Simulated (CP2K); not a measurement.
# C3H6FSi+ (SMILES C=C(F)[SiH+]C) at PM3

Aim: the energy difference between two shapes of C3H6FSi+ at PM3, from 2 runs. 

Program for the calculation: CP2K 2026.2.

2 further runs of the same task are left out: 1 that didn't finish, 1 set aside as unsound or not needed.

## (1) Starting point

C3H6FSi+ has 11 atoms, charge +1, and is taken as a singlet. SMILES: `C=C(F)[SiH+]C`. The shape is that of a GFN2-xTB optimisation. This is one conformer, not always the lowest.

Bond lengths: C1–C2 1.329 Å, C2–F3 1.349 Å, C2–Si4 1.886 Å, Si4–C5 1.871 Å, C1–H6 1.075 Å, C1–H7 1.079 Å, Si4–H8 1.456 Å, C5–H9 1.092 Å, C5–H10 1.093 Å, C5–H11 1.093 Å. Some angles: C1–C2–F3 120.0°, C1–C2–Si4 129.5°, F3–C2–Si4 110.4°, C2–Si4–C5 118.5°, C2–C1–H6 121.6°, C2–C1–H7 120.8°, C2–Si4–H8 112.3°, C5–Si4–H8 129.2°, Si4–C5–H9 112.0°, Si4–C5–H10 111.5°.

## (2) A single-point energy at PM3

File molecule.xyz:

```xyz
11

C      0.129860     1.919590     0.439590
C      0.189320     1.192850    -0.671990
F      0.383000     1.795280    -1.862970
Si     0.041010    -0.673780    -0.894540
C     -0.235310    -1.734280     0.622230
H     -0.023150     1.464710     1.401530
H      0.233960     2.992660     0.403230
H      0.165610    -1.074820    -2.288670
H     -0.298040    -2.795930     0.373350
H      0.577480    -1.619110     1.344390
H     -1.163750    -1.467160     1.133850
```

File gas.inp:

```
&force_eval
   method QUICKSTEP
   &dft
      charge 1
      # Quickstep
      &qs
         method PM3
         eps_default 1.0E-10
         &se
            &coulomb
               cutoff [angstrom] 50
               rc_range [angstrom] 0
            &end coulomb
            &exchange
               cutoff [angstrom] 50
               rc_range [angstrom] 0
            &end exchange
         &end se
      &end qs
      # cluster boundary conditions
      &poisson
         periodic NONE
         poisson_solver ANALYTIC
      &end poisson
      &scf
         scf_guess ATOMIC
         eps_scf 1.0E-06
         max_scf 80
         added_mos 4
         &diagonalization
            algorithm STANDARD
         &end diagonalization
         &mixing
            method DIRECT_P_MIXING
            alpha 0.4
         &end mixing
      &end scf
      # extra output
      &print
         &moments
            periodic F
            reference COM
            max_moment 1
         &end moments
         &mo ON
            energies T
            occupation_numbers T
            ndigits 6
            &each
               qs_scf 0
            &end each
            add_last NUMERIC
         &end mo
         &hirshfeld OFF
         &end hirshfeld
      &end print
   &end dft
   # structure
   &subsys
      # vacuum box
      &cell
         abc 17.7 21.8 19.7
         periodic NONE
      &end cell
      &topology
         coord_file_name molecule.xyz
         coord_file_format XYZ
         &center_coordinates
         &end center_coordinates
      &end topology
   &end subsys
&end force_eval
&global
   project_name gas
   run_type ENERGY
   print_level MEDIUM
&end global
```

Command:

```bash
OMP_NUM_THREADS=1 cp2k.psmp -i gas.inp > gas.out 2>&1
```

Output:

```text
CP2K| version string:                                       CP2K version 2026.2
 CP2K| Input file name                                                   gas.inp

 GLOBAL| Basis set file name                                           BASIS_SET
 GLOBAL| Potential file name                                           POTENTIAL
 GLOBAL| Coordinate file name                                       molecule.xyz
 GLOBAL| Method name                                                        CP2K
 GLOBAL| Project name                                                        gas
 GLOBAL| Run type                                                         ENERGY
 GLOBAL| FFT library                                                       FFTW3
 GLOBAL| Diagonalization library                                       ScaLAPACK
 GLOBAL| Global print level                                               MEDIUM
 GLOBAL| Total number of message passing processes                             1
 GLOBAL| Number of threads for this process                                    1
 GLOBAL| CPU model name           Intel(R) Xeon(R) Platinum 8259CL CPU @ 2.50GHz

 CELL| Volume [angstrom^3]:                                          7601.442000
 CELL| Vector a [angstrom]:      17.700     0.000     0.000   |a| =    17.700000
 CELL| Vector b [angstrom]:       0.000    21.800     0.000   |b| =    21.800000
 CELL| Vector c [angstrom]:       0.000     0.000    19.700   |c| =    19.700000
 CELL| Angle (b,c), alpha [degree]:                                    90.000000
 CELL| Angle (a,c), beta  [degree]:                                    90.000000
 CELL| Angle (a,b), gamma [degree]:                                    90.000000
 CELL| Numerically orthorhombic:                                             YES
 CELL| Periodicity                                                          NONE

 GENERATE|  Preliminary Number of Bonds generated:                             0
 GENERATE|  Achieved consistency in connectivity generation.

                                   2008 - 2015

 SEMIEMPIRICAL|                             Coulomb Integral cutoff/taper values
 SEMIEMPIRICAL| Cutoff [a.u.]                                             94.486
 SEMIEMPIRICAL| Taper  [a.u.]                                             94.486
 SEMIEMPIRICAL| Range  [a.u.]                                              0.000

 SEMIEMPIRICAL|                            Exchange Integral cutoff/taper values
 SEMIEMPIRICAL| Cutoff [a.u.]                                             94.486
 SEMIEMPIRICAL| Taper  [a.u.]                                             94.486
 SEMIEMPIRICAL| Range  [a.u.]                                              0.000

 ATOMIC KIND INFORMATION

  1. Atomic kind: C                                     Number of atoms:       3

     Orbital Basis Set                                             Carbon_STO-6G

       Number of orbital shell sets:                                           2
       Number of orbital shells:                                               2
       Number of primitive Cartesian functions:                               12
       Number of Cartesian basis functions:                                    4
       Number of spherical basis functions:                                    4
       Norm type:                                                              2

     AE Potential information for                                         Carbon
       Gaussian exponent of the core charge distribution:               3.373250
       Electronic configuration (s p d ...):                       2   2   0   0

  2. Atomic kind: F                                     Number of atoms:       1

     Orbital Basis Set                                           Fluorine_STO-6G

       Number of orbital shell sets:                                           2
       Number of orbital shells:                                               2
       Number of primitive Cartesian functions:                               12
       Number of Cartesian basis functions:                                    4
       Number of spherical basis functions:                                    4
       Norm type:                                                              2

     AE Potential information for                                       Fluorine
       Gaussian exponent of the core charge distribution:               3.858025
       Electronic configuration (s p d ...):                       2   5   0   0

  3. Atomic kind: Si                                    Number of atoms:       1

     Orbital Basis Set                                            Silicon_STO-6G

       Number of orbital shell sets:                                           2
       Number of orbital shells:                                               2
       Number of primitive Cartesian functions:                               12
       Number of Cartesian basis functions:                                    4
       Number of spherical basis functions:                                    4
       Norm type:                                                              2

     AE Potential information for                                        Silicon
       Gaussian exponent of the core charge distribution:               1.623245
       Electronic configuration (s p d ...):                       2   2   0   0

  4. Atomic kind: H                                     Number of atoms:       6

     Orbital Basis Set                                           Hydrogen_STO-6G

       Number of orbital shell sets:                                           1
       Number of orbital shells:                                               1
       Number of primitive Cartesian functions:                                6
       Number of Cartesian basis functions:                                    1
       Number of spherical basis functions:                                    1
       Norm type:                                                              2

     AE Potential information for                                       Hydrogen
       Gaussian exponent of the core charge distribution:              12.500000
       Electronic configuration (s p d ...):                       1   0   0   0

 MOLECULE KIND INFORMATION

 All atoms are their own molecule, skipping detailed information

 TOTAL NUMBERS AND MAXIMUM NUMBERS

  Total number of            - Atomic kinds:                                   4
                             - Atoms:                                         11
                             - Shell sets:                                    16
                             - Shells:                                        16
                             - Primitive Cartesian functions:                 96
                             - Cartesian basis functions:                     26
                             - Spherical basis functions:                     26

  Maximum angular momentum of the orbital basis functions:                     1

 MODULE QUICKSTEP: ATOMIC COORDINATES IN ANGSTROM

   Atom Kind Element         X             Y             Z       Z(eff)     Mass
      1    1 C     6      9.272995     12.721225     10.733160   4.0000  12.0107
      2    1 C     6      9.332455     11.994485      9.621580   4.0000  12.0107
      3    2 F     9      9.526135     12.596915      8.430600   7.0000  18.9984
      4    3 Si   14      9.184145     10.127855      9.399030   4.0000  28.0855
      5    1 C     6      8.907825      9.067355     10.915800   4.0000  12.0107
      6    4 H     1      9.119985     12.266345     11.695100   1.0000   1.0079
      7    4 H     1      9.377095     13.794295     10.696800   1.0000   1.0079
      8    4 H     1      9.308745      9.726815      8.004900   1.0000   1.0079
      9    4 H     1      8.845095      8.005705     10.666920   1.0000   1.0079
     10    4 H     1      9.720615      9.182525     11.637960   1.0000   1.0079
     11    4 H     1      7.979385      9.334475     11.427420   1.0000   1.0079

 SCF PARAMETERS         Density guess:                                    ATOMIC
                        --------------------------------------------------------
                        max_scf:                                              80
                        max_scf_history:                                       0
                        max_diis:                                              4
                        --------------------------------------------------------
                        eps_scf:                                        1.00E-06
                        eps_scf_history:                                0.00E+00
                        eps_diis:                                       1.00E-01
                        eps_eigval:                                     1.00E-05
                        --------------------------------------------------------
                        level_shift [a.u.]:                             0.000000
                        added MOs                                         4    0
                        --------------------------------------------------------
                        Mixing method:                           DIRECT_P_MIXING
                        --------------------------------------------------------
                        No outer SCF

 PW_GRID| Information for grid number                                          1
 PW_GRID| Cutoff [a.u.]                                                      1.0
 PW_GRID| spherical cutoff:                                                   NO
 PW_GRID|   Bounds   1             -7       7                Points:          15
 PW_GRID|   Bounds   2            -10       9                Points:          20
 PW_GRID|   Bounds   3             -9       8                Points:          18
 PW_GRID| Volume element (a.u.^3)   9.499         Volume (a.u.^3)     51297.0739
 PW_GRID| Grid span                                                    FULLSPACE

 POISSON| Solver                                                        ANALYTIC
 POISSON| Periodicity                                                       NONE

 Extrapolation method: initial_guess

 Number of electrons:                                                         28
 Number of occupied orbitals:                                                 14
 Number of molecular orbitals:                                                18

 Number of orbital functions:                                                 26
 Number of independent orbital functions:                                     26

 SCF WAVEFUNCTION OPTIMIZATION

  Step     Update method      Time    Convergence         Total energy    Change
  ------------------------------------------------------------------------------
     1 P_Mix/Diag. 0.40E+00    0.0     0.91088892       -28.2434337565 -2.82E+01
     2 P_Mix/Diag. 0.40E+00    0.0     0.54673825       -30.4349516278 -2.19E+00
     3 P_Mix/Diag. 0.40E+00    0.0     0.32103756       -32.0583432392 -1.62E+00
     4 P_Mix/Diag. 0.40E+00    0.0     0.18771764       -33.1513457952 -1.09E+00
     5 P_Mix/Diag. 0.40E+00    0.0     0.11045514       -33.8528520346 -7.02E-01
     6 P_Mix/Diag. 0.40E+00    0.0     0.06739294       -34.2914841865 -4.39E-01
     7 DIIS/Diag.  0.84E-02    0.0     0.07768537       -34.5616704802 -2.70E-01
     8 DIIS/Diag.  0.71E-03    0.0     0.00241277       -34.9797358893 -4.18E-01
     9 DIIS/Diag.  0.79E-03    0.0     0.03865680       -34.9797345788  1.31E-06
    10 DIIS/Diag.  0.80E-02    0.0     0.03938056       -34.9786231251  1.11E-03
    11 DIIS/Diag.  0.14E-02    0.0     0.00252576       -34.9797343926 -1.11E-03
    12 DIIS/Diag.  0.44E-04    0.0     0.00010401       -34.9797452001 -1.08E-05
    13 DIIS/Diag.  0.18E-04    0.0     0.00004443       -34.9797452330 -3.30E-08
    14 DIIS/Diag.  0.38E-05    0.0     0.00001105       -34.9797452383 -5.21E-09
    15 DIIS/Diag.  0.12E-05    0.0     0.00000215       -34.9797452385 -2.97E-10
    16 DIIS/Diag.  0.52E-06    0.0     0.00000189       -34.9797452386 -1.32E-11
    17 DIIS/Diag.  0.95E-07    0.0     0.00000016       -34.9797452386 -3.37E-12

  *** SCF run converged in    17 steps ***

  Core-core repulsion energy [eV]:                           1822.97137474146189
  Core Hamiltonian energy [eV]:                             -1507.78844308576208
  Two-electron integral energy [eV]:                        -2534.06041309368857
  Electronic energy [eV]:                                   -2774.81864963260614

  Total energy [eV]:                                         -951.84727489114448

  Atomic reference energy [eV]:                               958.74205458973984
  Heat of formation [kcal/mol]:                               158.99740962719841

 MO| EIGENVALUES AND OCCUPATION NUMBERS
 MO|
 MO|  Index      Eigenvalue [a.u.]        Eigenvalue [eV]             Occupation
 MO|      1              -1.379715             -37.543955               2.000000
 MO|      2              -1.244604             -33.867409               2.000000
 MO|      3              -1.051039             -28.600226               2.000000
 MO|      4              -0.847974             -23.074541               2.000000
 MO|      5              -0.814528             -22.164426               2.000000
 MO|      6              -0.779381             -21.208041               2.000000
 MO|      7              -0.774133             -21.065233               2.000000
 MO|      8              -0.706916             -19.236154               2.000000
 MO|      9              -0.684966             -18.638866               2.000000
 MO|     10              -0.681170             -18.535590               2.000000
 MO|     11              -0.664000             -18.068364               2.000000
 MO|     12              -0.611419             -16.637550               2.000000
 MO|     13              -0.587090             -15.975544               2.000000
 MO|     14              -0.548223             -14.917895               2.000000
 MO|     15              -0.264697              -7.202761               0.000000
 MO|     16              -0.188036              -5.116718               0.000000
 MO|     17              -0.137182              -3.732925               0.000000
 MO|     18              -0.127345              -3.465235               0.000000
 MO| Sum:                                                              28.000000
 MO| E(Fermi):           -0.548223 a.u.        -14.917895 eV
 MO| Band gap:            0.283526 a.u.          7.715134 eV

 POPULATION ANALYSIS

  # Atom   Element   Kind        Atomic population                    Net charge
       1      C         1                 3.992331                      0.007669
       2      C         1                 4.250796                     -0.250796
       5      C         1                 4.289045                     -0.289045
       3      F         2                 7.084493                     -0.084493
       4      Si        3                 2.814965                      1.185035
       6      H         4                 0.906335                      0.093665
       7      H         4                 0.884047                      0.115953
       8      H         4                 1.066944                     -0.066944
       9      H         4                 0.909405                      0.090595
      10      H         4                 0.900995                      0.099005
      11      H         4                 0.900644                      0.099356
 # Total charge                          28.000000                      1.000000

 SE_DIPOLE| Dipole type                                             non-periodic
 SE_DIPOLE| Moment [a.u.]           0.25622068       1.81214948      -0.75619514
 SE_DIPOLE| Moment [Debye]          0.65124796       4.60602411      -1.92205614
 SE_DIPOLE| Derivative [a.u.]       0.00000000       0.00000000       0.00000000

 ENERGY| Total FORCE_EVAL ( QS ) energy [hartree]            -34.979745238565179

 MEMORY| Estimated peak process memory [MiB]                                 187

 -------------------------------------------------------------------------------
 ----                             MULTIGRID INFO                            ----
 -------------------------------------------------------------------------------
 total grid count     :          1806              cutoff [a.u.]            1.00

 -------------------------------------------------------------------------------
 -                                                                             -
 -                                T I M I N G                                  -
 -                                                                             -
 -------------------------------------------------------------------------------
 SUBROUTINE                       CALLS  ASD         SELF TIME        TOTAL TIME
                                MAXIMUM       AVERAGE  MAXIMUM  AVERAGE  MAXIMUM
 CP2K                                 1  1.0    0.007    0.007    0.081    0.081
 qs_energies                          1  2.0    0.000    0.000    0.060    0.060
 scf_env_do_scf                       1  3.0    0.000    0.000    0.057    0.057
 scf_env_do_scf_inner_loop           17  4.0    0.001    0.001    0.057    0.057
 qs_scf_new_mos                      17  5.0    0.000    0.000    0.042    0.042
 calculate_dm_sparse                 17  6.0    0.000    0.000    0.023    0.023
 cp_dbcsr_plus_fm_fm_t               17  7.0    0.000    0.000    0.023    0.023
 dbcsr_multiply_generic              17  8.0    0.001    0.001    0.017    0.017
 qs_ks_update_qs_env                 17  5.0    0.000    0.000    0.012    0.012
 rebuild_ks_matrix                   17  6.0    0.000    0.000    0.011    0.011
 build_se_fock_matrix                17  7.0    0.000    0.000    0.011    0.011
 make_m2s                            34  9.0    0.001    0.001    0.010    0.010
 qs_init_subsys                       1  2.0    0.001    0.001    0.009    0.009
 build_fock_matrix_coulomb           17  8.0    0.003    0.003    0.008    0.008
 dbcsr_complete_redistribute         51  8.3    0.003    0.003    0.008    0.008
 -------------------------------------------------------------------------------

 -------------------------------------------------------------------------------
```

Run time: 1.3 s. Hardware: 1 thread of Intel Xeon Platinum 8259CL at 2.50GHz (Skylake/Cascade Lake), shared host; peak memory 0.19 GiB.

(Part 1 of 2 ends here.)
